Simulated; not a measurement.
# MnCu3: from a guess to a relaxed structure

Aim: relax a trial structure of MnCu3 and see where it ends.

Computed with an electronic-structure code (DFT PBE, scalar-relativistic, plane waves, PAW, unless a step's input says otherwise).

### Step 1. The system as given

The structure is hexagonal, space group P-6m2 (No. 187). Conventional cell: a = 2.655 Å, b = 2.655 Å, c = 8.391 Å, α = 90.00°, β = 90.00°, γ = 120.00°. Mn (site symmetry -6m2) has 6 Cu at 2.60 Å and 6 Mn at 2.66 Å as nearest neighbours. Around Cu (site symmetry 3m) lie 3 Mn at 2.60 Å and 9 Cu at 2.60 to 2.66 Å. Cu (site symmetry -6m2) is surrounded by 12 Cu at 2.60 to 2.66 Å.

As a file:

```
CELL_PARAMETERS angstrom
2.65548 0.00000 0.00000
-1.32774 2.29971 0.00000
0.00000 0.00000 8.39097
ATOMIC_POSITIONS crystal
Mn 0.66667 0.33333 0.50000
Cu 0.33333 0.66667 0.75000
Cu 0.33333 0.66667 0.25000
Cu 0.66667 0.33333 0.00000
```


### Step 2. The guess as it stands, on a coarse mesh

Input file input.yaml:

```yaml
crystal:
  lattice:
    - [2.65547899, 0.0, 0.0]
    - [-1.3277395, 2.29971227, 0.0]
    - [0.0, 0.0, 8.39096774]
  atoms:
    - { symbol: Mn, position: [0.66666667, 0.33333333, 0.5], spin: 4.0 }
    - { symbol: Cu, position: [0.33333333, 0.66666667, 0.75] }
    - { symbol: Cu, position: [0.33333333, 0.66666667, 0.25] }
    - { symbol: Cu, position: [0.66666667, 0.33333333, 0.0] }
basis:
  ecutwfc: 420
kpoints:
  mp_grid: { grid: [6, 6, 2] }
hamiltonian:
  xc: pbe
scf:
  occupations: { method: gaussian, width: 0.1 }
  lower_state_search: "off"
output:
  forces: true
  stress: true
  eigenvalues: true
  populations: true
magnetization:
  spin_polarized: true
```

Command:

```
$ dft run input.yaml --threads 1 --pin off --max-ram 2560MiB --backend cpu --events-out ev --progress --plain --runs-dir out
```

Log (excerpt; [...] marks lines left out):

```text
[...]
SCF converged after 23 iterations
Magnetization: 3.1131 μB (37.5565 up, 34.4435 down)
Absolute magnetization: 3.3348 μB (∫|ρ↑−ρ↓|, with the PAW one-centre terms)
Spin contamination: 0.1730 ħ² per cell (⟨S²⟩ above its minimum at these occupations)
Per-site moments (μB) at R_I (Å): [(2.8990348733617597, 1.0717893221513417), (0.043414303048662346, 1.0717893221513417), (0.04341430304866248, 1.0717893221513417), (0.02033912482863777, 1.0717893221513417)]
Free energy (F): -23773.692687 eV
[...]
E sigma→0 (E₀):  -23773.687575 eV
Entropy (-TS):   -0.010225 eV (-2.556 meV/atom)
Fermi energy:    15.511792 eV
[...]
--- Forces (eV/Å), atoms counted from 1 ---
  atom   1  Mn     0.00000000     0.00000000     0.00000000
  atom   2  Cu    -0.00000000    -0.00000000     0.15779697
  atom   3  Cu    -0.00000000    -0.00000000    -0.15779697
  atom   4  Cu     0.00000000     0.00000000     0.00000000
[...]
--- Stress (GPa, compression-positive) ---
       -6.671717      -0.000000      -0.000000
       -0.000000      -6.671717       0.000000
       -0.000000       0.000000      -0.793421
  P = ⅓ Tr σ = -4.7123 GPa (-47.123 kbar)
--- Band table (eV; the first three rows and the last of 28) ---
[...]
--- Löwdin populations: 4 sites ---
  site symbol       q [e]    m [muB]
     0     Mn     14.8558     3.1034
     1     Cu     18.8108     0.0150
     2     Cu     18.8108     0.0150
     3     Cu     18.8598    -0.0041
  spilling = 0.009205 (of n_electrons = 72.000000)
```

It took 12 s on 1 thread of Intel Xeon Platinum 8259CL at 2.50GHz (Skylake/Cascade Lake), shared host; peak memory 0.39 GiB.

By site:

| atom | moment in the atom's sphere (μB) | Löwdin electrons |
| --- | --- | --- |
| Mn1 | 2.90 | 14.86 |
| Cu2 | 0.04 | 18.81 |
| Cu3 | 0.04 | 18.81 |
| Cu4 | 0.02 | 18.86 |

The Löwdin counts miss 0.66 of the 72 electrons, which the atomic orbitals do not span, so they are no charges.

The probe gives pressure -4.7 GPa, largest force 0.16 eV/Å, gap on this mesh none (metal). A guess like this is first relaxed loosely on the coarse mesh.

### Step 3. Coarse relaxation

Changes to input.yaml since step 2:

```diff
@@ -26 +26,6 @@
   spin_polarized: true
+relax:
+  adjacent_minimum: "off"
+  f_tol: 0.04
+  max_steps: 70
+  cell: { stress_tol: 0.4 }
```

Command:

```
$ dft run input.yaml --threads 1 --pin off --max-ram 2560MiB --backend cpu --events-out ev --progress --plain --runs-dir out
```

Log:

```text
Warning: RAYON_NUM_THREADS=1 ignored (pool sized by the plan → 1); use --threads N
Engine: dft, x86_64-unknown-linux-gnu
Pseudopotentials: kind: paw
Pseudopotential: Mn, paw, valence charge 15, recommended cutoff 420 eV (normal), Mn.paw
Pseudopotential: Cu, paw, valence charge 19, recommended cutoff 420 eV (normal), Cu.paw
Functional definition: PBE
  parameter kappa = 0.804
  parameter beta = 0.06672455060314922
  exchange = pbe_x(kappa = kappa, mu = beta*pi^2/3)
  correlation = pbe_c(beta = beta)
Crystal: 4 atoms, lattice volume = 51.242 Å³
Basis set: ecut = 420 eV, 1019 PW (Γ), exchange–correlation on 36×36×120 points (8 copies of the dense FFT grid, shifted against one another)
Bands: 46, of which v1, the nominal top of the filled ones, is band 36 counted from 1 (35 counted from 0)
Symmetry: 12 space group operations
Space group: P-6m2 (ITA 187), of the structure as read, at distance tolerance 3.7e-5 Å
Magnetic group: BNS 187.209 (UNI 1439), of the structure as read, at distance tolerance 3.7e-5 Å
k-points: 14 of 72 (time reversal used)
Non-local potential: Mn, projectors of the file, l = 0: 3, l = 1: 2, l = 2: 3, l = 3: 1
Non-local potential: Cu, projectors of the file, l = 0: 3, l = 1: 2, l = 2: 3, l = 3: 1
PAW form: soft (Blöchl's): semilocal exchange-correlation on the pseudo side does not see the compensation charge
PAW one-centre angular grid: Mn, 590 points (default); XC on 64 Gauss nodes
PAW one-centre angular grid: Cu, 590 points (default); XC on 64 Gauss nodes
Initial density: superposition of atomic densities (chi_scale 0.1, normalization cell)
Starting moments: Σ|m| = 4 μB on 1 of 4 sites
Initial wavefunctions: pseudopotential atomic-orbital guess
Functional: x = pbe(κ = 0.804, μ = 0.2195149727645171), c = pbe(β = 0.06672455060314922)
SCF iter   1: F=—  HF=-23783.170750 eV  |F-HF|=—  |Δ(HF+E_count)|=         —  Δρ=3.91e-1 (↑2.24e-1 ↓3.91e-1)  dr2=2.84e2  dr2_m=7.04e0  M=1.913 μB ∫|m|=2.034 μB  β_m=0.30  ethr=3.10e-3  ⟨swp⟩=5.3  Hψ=4152  notcnv=0  defer=17
preconditioner: auto → Kerker (q_TF=auto, 2.887 Å⁻¹)  [metal: Δε(μ)=0.014 eV  Ē_g=8.389 eV  σ=0.100 eV  W_gap=0.08  n_scr=24 (ndim 8)  ℏωp=32.8 eV  f_vac=0.000  D(μ)=14.75/eV (n_scr^D=288)]
spin=Collinear: Kerker preconditioning applied to the charge; magnetization (m = ρ↑ − ρ↓) channel mixes plain (no charge-response kernel on spin).
SCF iter   2: F=—  HF=-23782.819786 eV  |F-HF|=—  |Δ(HF+E_count)|=   3.51e-1  Δρ=2.78e-1 (↑2.78e-1 ↓1.28e-1)  dr2=7.39e1  dr2_m=5.30e0  M=2.044 μB ∫|m|=2.124 μB  β_m=0.30  ethr=3.10e-3  ⟨swp⟩=4.0  Hψ=3589  notcnv=0  defer=72
SCF iter   3: F=—  HF=-23774.162941 eV  |F-HF|=—  |Δ(HF+E_count)|=    8.66e0  Δρ=5.03e-2 (↑5.03e-2 ↓2.76e-2)  dr2=1.27e0  dr2_m=3.28e-1  M=3.339 μB ∫|m|=3.480 μB  β_m=0.30  ethr=3.10e-3  ⟨swp⟩=3.7  Hψ=2896  notcnv=0  defer=101
SCF iter   4: F=—  HF=-23773.993783 eV  |F-HF|=—  |Δ(HF+E_count)|=   1.69e-1  Δρ=5.73e-2 (↑4.22e-2 ↓5.73e-2)  dr2=9.41e0  dr2_m=3.61e-1  M=2.947 μB ∫|m|=3.265 μB  β_m=0.30  ethr=1.77e-3  ⟨swp⟩=3.0  Hψ=2753  notcnv=0  defer=101
SCF iter   5: F=—  HF=-23773.745894 eV  |F-HF|=—  |Δ(HF+E_count)|=   2.48e-1  Δρ=4.16e-2 (↑2.36e-2 ↓4.16e-2)  dr2=3.94e0  dr2_m=2.44e-1  M=3.023 μB ∫|m|=3.358 μB  β_m=0.30  ethr=1.77e-3  ⟨swp⟩=2.0  Hψ=1608  notcnv=0  defer=101
SCF iter   6: F=—  HF=-23773.900309 eV  |F-HF|=—  |Δ(HF+E_count)|=   1.54e-1  Δρ=3.84e-2 (↑3.84e-2 ↓3.00e-2)  dr2=3.60e0  dr2_m=3.55e-2  M=3.637 μB ∫|m|=3.798 μB  β_m=0.30  ethr=1.77e-3  ⟨swp⟩=3.0  Hψ=2012  notcnv=0  defer=99
SCF iter   7: F=—  HF=-23773.751020 eV  |F-HF|=—  |Δ(HF+E_count)|=   1.49e-1  Δρ=3.03e-2 (↑3.03e-2 ↓1.97e-2)  dr2=1.60e0  dr2_m=4.95e-2  M=3.553 μB ∫|m|=3.734 μB  β_m=0.30  ethr=1.77e-3  ⟨swp⟩=1.9  Hψ=1628  notcnv=0  defer=99
SCF iter   8: F=—  HF=-23773.659510 eV  |F-HF|=—  |Δ(HF+E_count)|=   9.15e-2  Δρ=9.89e-3 (↑9.89e-3 ↓9.81e-3)  dr2=1.70e-2  dr2_m=4.03e-2  M=3.471 μB ∫|m|=3.681 μB  β_m=0.30  ethr=1.77e-3  ⟨swp⟩=2.0  Hψ=1364  notcnv=0  defer=99
SCF iter   9: F=—  HF=-23773.663075 eV  |F-HF|=—  |Δ(HF+E_count)|=   3.56e-3  Δρ=1.04e-2 (↑1.04e-2 ↓8.36e-3)  dr2=7.79e-3  dr2_m=3.98e-2  M=3.413 μB ∫|m|=3.630 μB  β_m=0.30  ethr=2.36e-5  ⟨swp⟩=2.0  Hψ=1632  notcnv=0  defer=99
Mixer restart at iter 9: flushing history
spin-set hold released at iteration 9 (the charge has settled, or the pull on large starting moments outlasts its swing): the magnetisation degrees of freedom join the quasi-Newton model from the next iteration; the mixer history was flushed
SCF iter  10: F=—  HF=-23773.668870 eV  |F-HF|=—  |Δ(HF+E_count)|=   5.79e-3  Δρ=9.61e-3 (↑7.59e-3 ↓9.61e-3)  dr2=2.07e-2  dr2_m=3.33e-2  M=3.354 μB ∫|m|=3.581 μB  β_m=0.65  ethr=1.08e-5  ⟨swp⟩=2.0  Hψ=1795  notcnv=0  defer=99
SCF iter  11: F=—  HF=-23773.678972 eV  |F-HF|=—  |Δ(HF+E_count)|=   1.01e-2  Δρ=9.17e-3 (↑9.17e-3 ↓6.66e-3)  dr2=4.43e-3  dr2_m=2.90e-2  M=3.278 μB ∫|m|=3.507 μB  β_m=0.50  ethr=1.08e-5  ⟨swp⟩=2.0  Hψ=1758  notcnv=0  defer=99
SCF iter  12: F=—  HF=-23773.688804 eV  |F-HF|=—  |Δ(HF+E_count)|=   9.83e-3  Δρ=8.07e-3 (↑3.24e-3 ↓8.07e-3)  dr2=5.53e-2  dr2_m=1.40e-2  M=3.159 μB ∫|m|=3.394 μB  β_m=0.66  ethr=6.16e-6  ⟨swp⟩=2.0  Hψ=2264  notcnv=0  defer=99
SCF iter  13: F=—  HF=-23773.703149 eV  |F-HF|=—  |Δ(HF+E_count)|=   1.43e-2  Δρ=6.42e-3 (↑6.06e-3 ↓6.42e-3)  dr2=1.09e-1  dr2_m=6.49e-4  M=3.038 μB ∫|m|=3.264 μB  β_m=0.58  ethr=6.16e-6  ⟨swp⟩=2.0  Hψ=2437  notcnv=0  defer=99
SCF iter  14: F=—  HF=-23773.690949 eV  |F-HF|=—  |Δ(HF+E_count)|=   1.22e-2  Δρ=5.96e-3 (↑5.96e-3 ↓2.21e-3)  dr2=1.30e-2  dr2_m=7.45e-3  M=3.061 μB ∫|m|=3.273 μB  β_m=0.52  ethr=6.16e-6  ⟨swp⟩=2.0  Hψ=2569  notcnv=0  defer=99
SCF iter  15: F=—  HF=-23773.692783 eV  |F-HF|=—  |Δ(HF+E_count)|=   1.83e-3  Δρ=9.72e-4 (↑6.42e-4 ↓9.72e-4)  dr2=2.11e-3  dr2_m=1.56e-4  M=3.106 μB ∫|m|=3.323 μB  β_m=0.47  ethr=6.16e-6  ⟨swp⟩=2.1  Hψ=2027  notcnv=0  defer=99
SCF iter  16: F=—  HF=-23773.692703 eV  |F-HF|=—  |Δ(HF+E_count)|=   8.00e-5  Δρ=7.99e-4 (↑5.18e-4 ↓7.99e-4)  dr2=6.80e-4  dr2_m=1.11e-4  M=3.111 μB ∫|m|=3.326 μB  β_m=0.44  ethr=2.93e-6  ⟨swp⟩=1.4  Hψ=1314  notcnv=0  defer=99
SCF iter  17: F=—  HF=-23773.692570 eV  |F-HF|=—  |Δ(HF+E_count)|=   1.33e-4  Δρ=1.11e-3 (↑1.11e-3 ↓6.35e-4)  dr2=1.65e-4  dr2_m=3.51e-4  M=3.106 μB ∫|m|=3.319 μB  β_m=0.50  ethr=9.45e-7  ⟨swp⟩=2.2  Hψ=1784  notcnv=0  defer=99
SCF iter  18: F=—  HF=-23773.692678 eV  |F-HF|=—  |Δ(HF+E_count)|=   1.08e-4  Δρ=1.48e-4 (↑1.40e-4 ↓1.48e-4)  dr2=5.45e-5  dr2_m=8.66e-7  M=3.112 μB ∫|m|=3.326 μB  β_m=0.61  ethr=2.30e-7  ⟨swp⟩=2.0  Hψ=1916  notcnv=0  defer=99
SCF iter  19: F=—  HF=-23773.692688 eV  |F-HF|=—  |Δ(HF+E_count)|=   9.63e-6  Δρ=9.99e-5 (↑8.40e-5 ↓9.99e-5)  dr2=1.40e-5  dr2_m=2.27e-6  M=3.113 μB ∫|m|=3.327 μB  β_m=0.56  ethr=7.57e-8  ⟨swp⟩=1.0  Hψ=1189  notcnv=0  defer=99
SCF iter  20: F=—  HF=-23773.692687 eV  |F-HF|=—  |Δ(HF+E_count)|=   2.51e-7  Δρ=2.69e-5 (↑2.69e-5 ↓2.09e-5)  dr2=9.76e-7  dr2_m=8.61e-8  M=3.113 μB ∫|m|=3.327 μB  β_m=0.69  ethr=1.94e-8  ⟨swp⟩=1.1  Hψ=1215  notcnv=0  defer=99
SCF iter  21: F=—  HF=-23773.692688 eV  |F-HF|=—  |Δ(HF+E_count)|=   1.30e-7  Δρ=1.29e-5 (↑1.29e-5 ↓1.20e-5)  dr2=5.70e-7  dr2_m=3.71e-9  M=3.113 μB ∫|m|=3.327 μB  β_m=0.64  ethr=1.36e-9  ⟨swp⟩=2.4  Hψ=1551  notcnv=0  defer=99
SCF iter  22: F=—  HF=-23773.692688 eV  |F-HF|=—  |Δ(HF+E_count)|=   1.31e-8  Δρ=8.76e-6 (↑8.76e-6 ↓8.45e-6)  dr2=1.52e-7  dr2_m=4.27e-9  M=3.113 μB ∫|m|=3.327 μB  β_m=0.56  ethr=7.91e-10  ⟨swp⟩=2.7  Hψ=1750  notcnv=0  defer=99
SCF iter  23: F=-23773.692687 eV  HF=-23773.692687 eV  |F-HF|=3.00e-9  |Δ(HF+E_count)|=   2.29e-8  Δρ=1.81e-6 (↑1.52e-6 ↓1.81e-6)  dr2=6.89e-9  dr2_m=1.92e-10  M=3.113 μB ∫|m|=3.327 μB  ethr=1.39e-10  ⟨swp⟩=9.7  Hψ=5146  notcnv=0
SCF 1 converged in 23 iterations: F = -23773.692687 eV  dr2 = 6.89e-9
relax step   1: F+E_penalty+E_count = -23773.69268750 eV  Δ(F+E_penalty+E_count) = +0.000e0 eV  max|allowed force component| = 1.578e-1 eV/Å  Δτ_max = 0.0000 Å  P = -4.712 GPa  Ω = 51.242 Å³  (23 SCF iters, dr2 threshold 1.00e-7 eV, accepted)
[... from here on, the SCF cycles and remarks between the steps are left out ...]
relax step   2: F+E_penalty+E_count = -23773.74116903 eV  Δ(F+E_penalty+E_count) = -4.848e-2 eV  max|allowed force component| = 5.639e-2 eV/Å  Δτ_max = 0.0103 Å  P = -2.031 GPa  Ω = 49.947 Å³  energy of the carried Pulay correction = +7.463e-4 eV  (12 SCF iters, dr2 threshold 4.00e-7 eV, accepted)
relax step   3: F+E_penalty+E_count = -23773.76197115 eV  Δ(F+E_penalty+E_count) = -2.080e-2 eV  max|allowed force component| = 1.154e-3 eV/Å  Δτ_max = 0.0042 Å  P = -0.812 GPa  Ω = 48.956 Å³  energy of the carried Pulay correction = +1.330e-3 eV  (15 SCF iters, dr2 threshold 4.00e-7 eV, accepted)
relax step   4: F+E_penalty+E_count = -23773.76413782 eV  Δ(F+E_penalty+E_count) = -2.167e-3 eV  max|allowed force component| = 7.111e-3 eV/Å  Δτ_max = 0.0040 Å  P = -0.377 GPa  Ω = 48.206 Å³  energy of the carried Pulay correction = +1.780e-3 eV  (21 SCF iters, dr2 threshold 4.00e-7 eV, accepted)
relax step   5: F+E_penalty+E_count = -23773.75090694 eV  Δ(F+E_penalty+E_count) = +1.323e-2 eV  max|allowed force component| = 8.697e-2 eV/Å  Δτ_max = 0.0152 Å  P = +3.010 GPa  Ω = 47.100 Å³  energy of the carried Pulay correction = +2.456e-3 eV  (14 SCF iters, dr2 threshold 4.00e-7 eV, rejected (line search))
relax step   6: F+E_penalty+E_count = -23773.76469961 eV  Δ(F+E_penalty+E_count) = -5.618e-4 eV  max|allowed force component| = 4.950e-5 eV/Å  Δτ_max = 0.0017 Å  P = -0.159 GPa  Ω = 48.091 Å³  energy of the carried Pulay correction = +1.850e-3 eV  (19 SCF iters, accepted)
relax step   7: F+E_penalty+E_count = -23773.76241407 eV  Δ(F+E_penalty+E_count) = +2.286e-3 eV  max|allowed force component| = 5.322e-5 eV/Å  Δτ_max = 0.0000 Å  P = -0.124 GPa  Ω = 48.091 Å³  stress off target by 1.45e-1 GPa  SCF on the basis re-selected at this cell (its energy is not comparable with the rows above)  (8 SCF iters)
basis re-selected at this cell: Δ(F+E_penalty+E_count) = +2.286e-3 eV, ΔP = +0.034 GPa vs the last step (what re-selecting the basis moved, of the pressure what is left beyond the Pulay correction that the steps carried, after the strain that the cell walked since its last selection, with what the two solves' SCF thresholds leave and, on support functions, any second-order correction that the steps lacked; it is no measure of the basis error at this ecutwfc). This SCF's stress stands 1.45e-1 GPa from its target on what of the cell is left free (relax.cell.stress_tol is 4.00e-1 GPa) and its largest allowed force component is 5.32e-5 eV/Å (relax.f_tol is 4.00e-2 eV/Å): within both
SCF converged after 8 iterations
Magnetization: 2.3501 μB (37.1750 up, 34.8250 down)
Absolute magnetization: 2.5364 μB (∫|ρ↑−ρ↓|, with the PAW one-centre terms)
Spin contamination: 0.1308 ħ² per cell (⟨S²⟩ above its minimum at these occupations)
Per-site moments (μB) at R_I (Å): [(2.1930846650887124, 1.0546563083173643), (0.03778448348159119, 1.0546563083173643), (0.03778448348159162, 1.0546563083173643), (0.014201755326768642, 1.0546563083173643)]
Free energy (F): -23773.762414 eV
Harris-Foulkes:  -23773.762414 eV  (|F-HF|=4.00e-10)
Internal energy: -23773.746098 eV  (E = F + TS)
E sigma→0 (E₀):  -23773.754256 eV
Entropy (-TS):   -0.016316 eV (-4.079 meV/atom)
Fermi energy:    16.813659 eV
--- Per-component energies (eV) ---
  E_band       = -1282.475332
  E_kinetic    = 1204.446379
  E_local      = -14233.153318  (includes V_loc(G=0)·N_el)
  E_nonlocal   = 1408.696791
  E_hartree    = 6239.802819
  E_xc         = -382.788625
  E_vxc        = -492.821544  (∫ρ·V_xc dr)
  E_paw        = -6285.981937  (= ΣΔE_a)
  E_vpaw       = -1649.251220  (= ΣTr[D̂ρ^β])
  E_aug_tail   = 0.000715  (compensation charges beyond the density's cutoff)
  E_ewald      = -11724.768923
  E_smearing   = -0.016316  (= −TS)
  E_closure    = -0.000000  (closes the sum)
  Σ components = -23773.762414   (vs F -23773.762414, Δ=0.00e0)
--- Forces (eV/Å), atoms counted from 1 ---
  atom   1  Mn     0.00000000     0.00000000     0.00000000
  atom   2  Cu     0.00000000     0.00000000    -0.00005322
  atom   3  Cu     0.00000000     0.00000000     0.00005322
  atom   4  Cu    -0.00000000     0.00000000    -0.00000000
  max |Σ_I F_I| component: 6.94e-17 eV/Å
--- Stress (GPa, compression-positive) ---
       -0.144597      -0.000000      -0.000000
        0.000000      -0.144597      -0.000000
       -0.000000      -0.000000      -0.083821
  P = ⅓ Tr σ = -0.1243 GPa (-1.243 kbar)
--- Band table (eV; the first three rows and the last of 28) ---
  k-point 0 ↑: bands = ["-95.8355", "-95.8352", "-95.7774", "-63.2865", "-53.2604", "-53.2517", "-53.1334", "-53.1334", "-53.1319", "-53.1319", "-53.1159", "-53.1159", "-53.1130", "-32.1727", "-31.7178", "-31.7178", "7.6870", "9.6344", "10.0122", "11.8354", "13.4833", "13.6594", "13.8333", "13.8333", "13.8563", "13.8563", "13.9805", "13.9805", "14.2725", "14.4328", "14.4328", "14.6178", "14.6178", "14.9688", "14.9688", "15.4830", "15.4830", "15.8254", "16.5108", "16.5108", "21.0829", "28.9050", "29.5182", "37.1359", "38.5418", "38.7490"]
[... 3 lines left out ...]
--- Relaxed structure (6 steps of the walk, 5 accepted, 1 SCFs on fresh bases) ---
  F+E_penalty+E_count = -23773.76241407 eV   max|allowed force component| = 5.322e-5 eV/Å   (the final SCF, on the basis selected at the relaxed cell)
  cell:  # Å, volume = 48.0906 Å³
    - [2.556742565617853, 2.779415764193096e-9, -1.2186919822266212e-18]
    - [-1.2783712852159712, 2.2142040113723547, 6.093459922606492e-19]
    - [-3.850907928198715e-18, 4.9309892781766e-33, 8.494846620353117]
  atoms:
    - { symbol: Mn, position: [0.6666666666666666, 0.33333333333333337, 0.49999999999999994] }
    - { symbol: Cu, position: [0.33333333333333337, 0.6666666666666666, 0.7510601000947252] }
    - { symbol: Cu, position: [0.33333333333333337, 0.6666666666666666, 0.24893989990527476] }
    - { symbol: Cu, position: [0.6666666666666666, 0.33333333333333337, -1.2921062338460451e-20] }
--- Löwdin populations: 4 sites ---
  site symbol       q [e]    m [muB]
     0     Mn     14.9047     2.3492
     1     Cu     18.7858     0.0173
     2     Cu     18.7858     0.0173
     3     Cu     18.8364    -0.0105
  spilling = 0.009545 (of n_electrons = 72.000000)
```

Wall time 68 s (1 thread of Intel Xeon Platinum 8259CL at 2.50GHz (Skylake/Cascade Lake), shared host); peak memory 0.38 GiB.

Step by step:

```
step  energy from step 1 (eV/cell)  largest force component (eV/Å)  pressure (GPa)  volume (Å³)
   1                        0.0000                          0.1578           -4.71        51.24
   2                       -0.0485                          0.0564           -2.03        49.95
   3                       -0.0693                          0.0012           -0.81        48.96
   4                       -0.0715                          0.0071           -0.38        48.21
   5                       -0.0582                          0.0870            3.01        47.10
   6                       -0.0720                          0.0000           -0.16        48.09
   7                       -0.0697                          0.0001           -0.12        48.09
```

Step 1 is the start. Step 7 repeats the geometry before it on a plane-wave basis chosen anew for that cell, so its energy need not be comparable with the rows above. Step 5 was tried and not accepted.

|  | before | after | change |
| --- | --- | --- | --- |
| a (Å) | 2.655 | 2.557 | -3.7 % |
| b (Å) | 2.655 | 2.557 | -3.7 % |
| c (Å) | 8.391 | 8.495 | +1.2 % |
| volume (Å³/atom) | 12.81 | 12.02 | -6.2 % |
| shortest distance (Å) | 2.598 | 2.557 | -1.6 % |
| space group (0.01 Å) | P-6m2 | P-6m2 | same |

The run keeps the 12 symmetry operations of the start, so it could not have lowered the symmetry.

Per atom:

| atom | moment in the atom's sphere (μB) | Löwdin electrons |
| --- | --- | --- |
| Mn1 | 2.19 | 14.90 |
| Cu2 | 0.04 | 18.79 |
| Cu3 | 0.04 | 18.79 |
| Cu4 | 0.01 | 18.84 |

The Löwdin counts miss 0.69 of the 72 electrons, which the atomic orbitals do not span, so they are no charges.

(Part 1 of 3 ends here.)
